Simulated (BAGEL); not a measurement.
# BSiH2F3 (SMILES B[Si](F)(F)F) at B3LYP/6-31G(d) (density fitting with qzvpp-jkfit, spherical functions)

What is the energy change on altering one bond length of BSiH2F3 at B3LYP/6-31G* (density fitting with qzvpp-jkfit, spherical functions)? 

The results are computed with BAGEL 1.2.2.

**1. The molecule**

The species is BSiH2F3 (7 atoms), meant as a singlet with charge 0. As SMILES, `B[Si](F)(F)F`. Geometry: relaxed at PBE0-D4/def2-TZVP.

Bond lengths: B1–Si2 2.004 Å, Si2–F3 1.583 Å, Si2–F4 1.581 Å, Si2–F5 1.582 Å, B1–H6 1.193 Å, B1–H7 1.192 Å. Angles: B1–Si2–F3 109.8°, B1–Si2–F4 114.3°, B1–Si2–F5 111.6°, F3–Si2–F4 106.8°, F3–Si2–F5 107.7°, F4–Si2–F5 106.3°, Si2–B1–H6 119.2°, Si2–B1–H7 122.0°, H6–B1–H7 118.8°.

**2. A single-point energy at B3LYP/6-31G(d) (density fitting with qzvpp-jkfit, spherical functions)**

File input.json:

```json
{ "bagel" : [

{
  "title" : "molecule",
  "basis" : "6-31gs.json",
  "df_basis" : "qzvpp-jkfit",
  "angstrom" : true,
  "geometry" : [
    { "atom" : "B", "xyz" : [       0.237400,      -1.164700,       0.329000 ] },
    { "atom" : "Si", "xyz" : [      -0.156000,       0.719000,      -0.229000 ] },
    { "atom" : "F", "xyz" : [       1.181800,       1.433300,      -0.682800 ] },
    { "atom" : "F", "xyz" : [      -1.171200,       0.842800,      -1.434800 ] },
    { "atom" : "F", "xyz" : [      -0.772300,       1.561500,       0.959800 ] },
    { "atom" : "H", "xyz" : [       0.858700,      -1.358200,       1.328400 ] },
    { "atom" : "H", "xyz" : [      -0.117200,      -2.101700,      -0.316200 ] }
  ]
},

{ "title" : "ks", "xc_func" : "b3lyp" },

{ "title" : "print", "file" : "orbitals.molden", "orbitals" : true }

]}
```

The basis set 6-31G* is read from a file made from the Basis Set Exchange's data (not shown).

On the command line:

```sh
BAGEL_NUM_THREADS=1 BAGEL input.json > input.out
```

Log:

```text
* using 1 threads per process

  ===============================================================
  ===============================================================

  *** Geometry ***

  { "atom" : "B", "xyz" : [      0.448621,     -2.200964,      0.621720 ] },
  { "atom" : "Si", "xyz" : [     -0.294797,      1.358713,     -0.432747 ] },
  { "atom" : "F", "xyz" : [      2.233278,      2.708544,     -1.290305 ] },
  { "atom" : "F", "xyz" : [     -2.213247,      1.592661,     -2.711379 ] },
  { "atom" : "F", "xyz" : [     -1.459435,      2.950807,      1.813759 ] },
  { "atom" : "H", "xyz" : [      1.622708,     -2.566626,      2.510312 ] },
  { "atom" : "H", "xyz" : [     -0.221476,     -3.971637,     -0.597531 ] },

  Number of auxiliary basis functions:      470

  Since a DF basis is specified, we compute 2- and 3-index integrals:
    o Being stored without compression. Storage requirement is 0.023 GB

  Number of basis functions:       78
  Number of electrons      :       48

    * METHOD: MOLECULE                             0.37

  *** Kohn-Sham DFT ***

    * Removing 12268 points whose weight is below 1.00e-10
    * Grid points: 92074

  === Nuclear Repulsion ===
   237.3236627750

       - DIIS with orbital gradients will be used.

  === KS iteration (b3lyp / 6-31gs.json) ===
      0       -583.01074727          0.12467637           0.47
      1       -463.50367175          0.18514192           0.43
      2       -556.98831147          0.14002921           0.44
      3       -608.85868004          0.05291697           0.45
      4       -613.95235510          0.05219188           0.44
      5       -615.05897312          0.01858440           0.44
      6       -615.04736821          0.01698979           0.44
      7       -615.17652649          0.00779475           0.44
      8       -615.21688898          0.00242755           0.44
      9       -615.21822728          0.00170022           0.48
     10       -615.21942463          0.00025665           0.47
     11       -615.21945231          0.00010328           0.45
     12       -615.21945579          0.00005054           0.45
     13       -615.21945667          0.00001844           0.44
     14       -615.21945682          0.00000375           0.43
     15       -615.21945683          0.00000153           0.43
     16       -615.21945683          0.00000130           0.44
     17       -615.21945683          0.00000015           0.44
     18       -615.21945683          0.00000006           0.45
     19       -615.21945683          0.00000004           0.44
     20       -615.21945683          0.00000001           0.44
    * SCF iteration converged.

    * Permanent dipole moment:
           (   -0.131351,     0.758626,    -0.216488) a.u.

    * METHOD: KS                                   9.96

    * METHOD: PRINT                                0.03

  ===============================================================
```

It took 11 s on 1 thread of Arm Neoverse N1, shared host; peak memory 0.37 GiB.

**3. The distorted shape at the same level**

File calc.json:

```json
{ "bagel": [

{
  "title": "molecule",
  "basis": "6-31gs.json",
  "df_basis": "qzvpp-jkfit",
  "angstrom": true,
  "geometry": [
    { "atom": "B", "xyz": [    0.730445,   -1.838707,   -0.622050 ] },
    { "atom": "Si", "xyz": [    0.337045,    0.044993,   -1.180050 ] },
    { "atom": "F", "xyz": [    1.674845,    0.759293,   -1.633850 ] },
    { "atom": "F", "xyz": [   -0.678155,    0.168793,   -2.385850 ] },
    { "atom": "F", "xyz": [   -0.772300,    1.561500,    0.959800 ] },
    { "atom": "H", "xyz": [    1.351745,   -2.032207,    0.377350 ] },
    { "atom": "H", "xyz": [    0.375845,   -2.775707,   -1.267250 ] }
  ]
},
{
  "title": "ks",
  "xc_func": "b3lyp",
  "charge": 0
},
{
  "title": "print",
  "file": "orbitals.molden",
  "orbitals": true
}

]}
```

The basis set 6-31G* is read from a file made from the Basis Set Exchange's data (not shown).

On the command line:

```sh
BAGEL_NUM_THREADS=1 BAGEL calc.json > calc.out
```

Log:

```text
* using 1 threads per process

  ===============================================================
  ===============================================================

  *** Geometry ***

  { "atom" : "B", "xyz" : [      1.380341,     -3.474653,     -1.175504 ] },
  { "atom" : "Si", "xyz" : [      0.636923,      0.085024,     -2.229971 ] },
  { "atom" : "F", "xyz" : [      3.164998,      1.434856,     -3.087529 ] },
  { "atom" : "F", "xyz" : [     -1.281527,      0.318973,     -4.508603 ] },
  { "atom" : "F", "xyz" : [     -1.459435,      2.950807,      1.813759 ] },
  { "atom" : "H", "xyz" : [      2.554428,     -3.840315,      0.713088 ] },
  { "atom" : "H", "xyz" : [      0.710244,     -5.245326,     -2.394755 ] },

  Number of auxiliary basis functions:      470

  Since a DF basis is specified, we compute 2- and 3-index integrals:
    o Being stored without compression. Storage requirement is 0.023 GB

  Number of basis functions:       78
  Number of electrons      :       48

    * METHOD: MOLECULE                             0.36

  *** Kohn-Sham DFT ***

    * Removing 11088 points whose weight is below 1.00e-10
    * Grid points: 93254

  === Nuclear Repulsion ===
   205.7872535440

       - DIIS with orbital gradients will be used.

  === KS iteration (b3lyp / 6-31gs.json) ===
      0       -578.20282611          0.12018213           0.47
      1       -526.70294666          0.14078465           0.43
      2       -507.18194103          0.18018813           0.43
      3       -600.63739855          0.10870014           0.43
      4       -595.29093601          0.10478546           0.43
      5       -607.32935820          0.08066669           0.43
      6       -602.93301405          0.07999296           0.43
      7       -574.13752130          0.14719513           0.43
      8       -614.13084339          0.03447806           0.43
      9       -614.77808612          0.01965151           0.43
     10       -614.95965214          0.00895191           0.43
     11       -614.99151916          0.00740910           0.44
     12       -614.94768223          0.01182160           0.44
     13       -615.02656500          0.00130705           0.44
     14       -615.02723422          0.00081387           0.44
     15       -615.02754149          0.00037083           0.44
     16       -615.02762353          0.00005264           0.44
     17       -615.02762482          0.00003785           0.44
     18       -615.02762574          0.00000744           0.43
     19       -615.02762579          0.00000178           0.44
     20       -615.02762580          0.00000096           0.44
     21       -615.02762580          0.00000091           0.44
     22       -615.02762580          0.00000021           0.44
     23       -615.02762580          0.00000030           0.44
     24       -615.02762580          0.00000008           0.44
     25       -615.02762580          0.00000003           0.43
     26       -615.02762580          0.00000001           0.43
     27       -615.02762580          0.00000000           0.44
    * SCF iteration converged.

    * Permanent dipole moment:
           (   -0.861171,     1.876352,     1.047023) a.u.

    * METHOD: KS                                  12.85

    * METHOD: PRINT                                0.03

  ===============================================================
```

It took 14 s on 1 thread of Arm Neoverse N1, shared host; peak memory 0.37 GiB.

**4. Outcome**

At B3LYP/6-31G* (density fitting with qzvpp-jkfit, spherical functions):

```
                                                          quantity          value
                                         first shape: total energy  -615.21946 Eh
                                        first shape: dipole moment         2.03 D
                                          first shape: HOMO energy       -9.13 eV
                                          first shape: LUMO energy       -3.16 eV
                                        first shape: HOMO–LUMO gap        5.97 eV
                                     distorted shape: total energy  -615.02763 Eh
                                    distorted shape: dipole moment         5.88 D
                                      distorted shape: HOMO energy       -7.18 eV
                                      distorted shape: LUMO energy       -4.52 eV
                                    distorted shape: HOMO–LUMO gap        2.67 eV
energy change with the Si2–F5 bond stretched from 1.582 to 2.848 Å       5.220 eV
```

In words: With the Si2–F5 bond stretched from 1.582 to 2.848 Å the energy rises by 5.22 eV (120 kcal/mol). The first shape isn't relaxed at this level, so the change isn't measured from a minimum.
